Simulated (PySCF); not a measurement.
# TlBr (SMILES [Br][Tl]): levels of theory compared

We compute a comparison of 6 runs (BLYP/def2-TZVPPD, M06-L/def2-TZVPPD, PBE0/def2-TZVPPD, SVWN5/def2-TZVPPD, TPSS/def2-TZVPPD, CCSD(T)/def2-TZVPPD) of TlBr. Input form: a Python script.

Program for the calculation: PySCF 2.14.0.

1 further run of the same task is left out (set aside as unsound or not needed).

## Step 1: Starting point

TlBr: 2 atoms, total charge 0, spin state singlet. SMILES: `[Br][Tl]`. The Br1–Tl2 distance was set to 3.927 Å, away from the relaxed value.

Bond lengths: Br1–Tl2 3.927 Å.

## Step 2: A single-point energy at BLYP/def2-TZVPPD (core potential) (run 1)

run.py reads:

```python
from pyscf import gto, dft

system = gto.Mole()
system.atom = 'Br 0.000000 0.000000 -1.309109; Tl 0.000000 0.000000 2.618191'
system.ecp = {'Tl': 'def2-svp'}
system.max_memory = 1860
system.charge = 0
system.basis = 'def2-tzvppd'
system.spin = 0
system.verbose = 3
system.build()

ks = dft.RKS(system)
ks.xc = 'blyp'
ks.grids.level = 5
ks.conv_tol = 1e-10
ks.kernel()
if not ks.converged:
    ks = ks.newton().run(ks.mo_coeff, ks.mo_occ)

e_final = ks.e_tot
print('Final energy', e_final)
```

Started as:

```
OMP_NUM_THREADS=1 python run.py
```

The program printed:

```text
converged SCF energy = -2746.72110660225
Final energy -2746.721106602246
```

Wall time 31 s (1 thread of Intel Xeon at 2.50GHz (Skylake/Cascade Lake), shared host); peak memory 0.57 GiB.

## Step 3: The energy at M06-L/def2-TZVPPD (core potential) (run 2)

calc.py reads:

```python
from pyscf import gto, dft

molecule = gto.M(
    atom='Br 0.000000 0.000000 -1.309109; Tl 0.000000 0.000000 2.618191',
    basis='def2-tzvppd',
    max_memory=1860,
    verbose=3,
    ecp={'Tl': 'def2-svp'},
)

calc0 = dft.RKS(molecule)
calc0.xc = 'm06-l'
calc0.grids.level = 5
calc0.conv_tol = 1e-10
calc0.kernel()
if not calc0.converged:
    calc0 = calc0.newton().run(calc0.mo_coeff, calc0.mo_occ)

e_tot = calc0.e_tot
print(f'total energy: {e_tot:.8f} hartree')
```

Started as:

```
OMP_NUM_THREADS=1 python calc.py
```

The program printed:

```text
converged SCF energy = -2746.71806891524
total energy: -2746.71806892 hartree
```

Wall time 42 s (1 thread of Intel Xeon at 2.50GHz (Skylake/Cascade Lake), shared host); peak memory 0.65 GiB.

Runs 3 to 5 aren't shown in full; the table further down has their settings and results.

## Step 4: The energy at CCSD(T)/def2-TZVPPD (core potential) (run 6)

input.py reads:

```python
from pyscf import gto, scf, cc

molecule = gto.M(
    atom='''
Br     0.000000     0.000000    -2.473857
Tl     0.000000     0.000000     4.947664
''',
    basis='def2-tzvppd',
    verbose=3,
    charge=0,
    unit='bohr',
    ecp={'Tl': 'def2-svp'},
    max_memory=1860,
)

calc0 = scf.RHF(molecule)
calc0.conv_tol = 1e-10
calc0.kernel()
if not calc0.converged:
    calc0 = calc0.newton().run(calc0.mo_coeff, calc0.mo_occ)

mycc = cc.CCSD(calc0, frozen=13)
mycc.kernel()
e_t = mycc.ccsd_t()
e_final = mycc.e_tot + e_t
print('Final energy', e_final)
```

Started as:

```
OMP_NUM_THREADS=1 python input.py
```

The program printed:

```text
converged SCF energy = -2743.96696469071
E(CCSD) = -2744.574309107551  E_corr = -0.6073444168374806
CCSD(T) correction = -0.0164864512624028
Final energy -2744.5907955588136
```

It took 2.5 min on 1 thread of Intel Xeon at 2.50GHz (Skylake/Cascade Lake), shared host; peak memory 0.91 GiB.

## Step 5: The series

| run | level | integration grid | frozen core orbitals | energy (Eh) | dipole moment (D) of the reference | HOMO energy (eV) | LUMO energy (eV) | wall time |
| --- | --- | --- | --- | --- | --- | --- | --- | --- |
| 1 | BLYP/def2-TZVPPD (core potential) | 5 | – | -2746.721107 | 10.92 | -4.65 | -3.73 | 31 s |
| 2 | M06-L/def2-TZVPPD (core potential) | 5 | – | -2746.718069 | 11.76 | -4.67 | -3.26 | 42 s |
| 3 | PBE0/def2-TZVPPD (core potential) | 5 | – | -2746.398273 | 12.47 | -5.63 | -3.20 | 28 s |
| 4 | SVWN5/def2-TZVPPD (core potential) | 5 | – | -2742.912056 | 10.95 | -4.94 | -3.97 | 17 s |
| 5 | TPSS/def2-TZVPPD (core potential) | 5 | – | -2746.563847 | 11.58 | -4.71 | -3.63 | 43 s |
| 6 | CCSD(T)/def2-TZVPPD (core potential) | – | 13 | -2744.590796 | 14.49 | -7.97 | -1.04 | 2.5 min |

## Step 6: Outcome

| quantity | value |
| --- | --- |
| run 6: total energy | -2744.59080 Eh |
| run 6: dipole moment (Hartree–Fock density) | 14.49 D |
| run 6: HOMO energy (Hartree–Fock orbitals) | -7.97 eV |
| run 6: LUMO energy (Hartree–Fock orbitals) | -1.04 eV |
| run 6: HOMO–LUMO gap (Hartree–Fock orbitals) | 6.93 eV |
| run 6: correlation energy (13 core orbitals frozen) | -623.8 mEh |
| run 6: (T) correction | -16.49 mEh |
| run 6: T1 diagnostic | 0.013 |

What this shows: Over runs 1, 2, 3, 4, 5 the dipole moment (its size) runs from 10.92 D (BLYP/def2-TZVPPD) to 12.47 D (PBE0/def2-TZVPPD). Over runs 1, 2, 3, 4, 5 the HOMO–LUMO gap runs from 0.91 eV (BLYP/def2-TZVPPD) to 2.43 eV (PBE0/def2-TZVPPD). Totals of different functionals can't be ranked against each other. All runs together took 5.2 min, the longest 2.5 min.
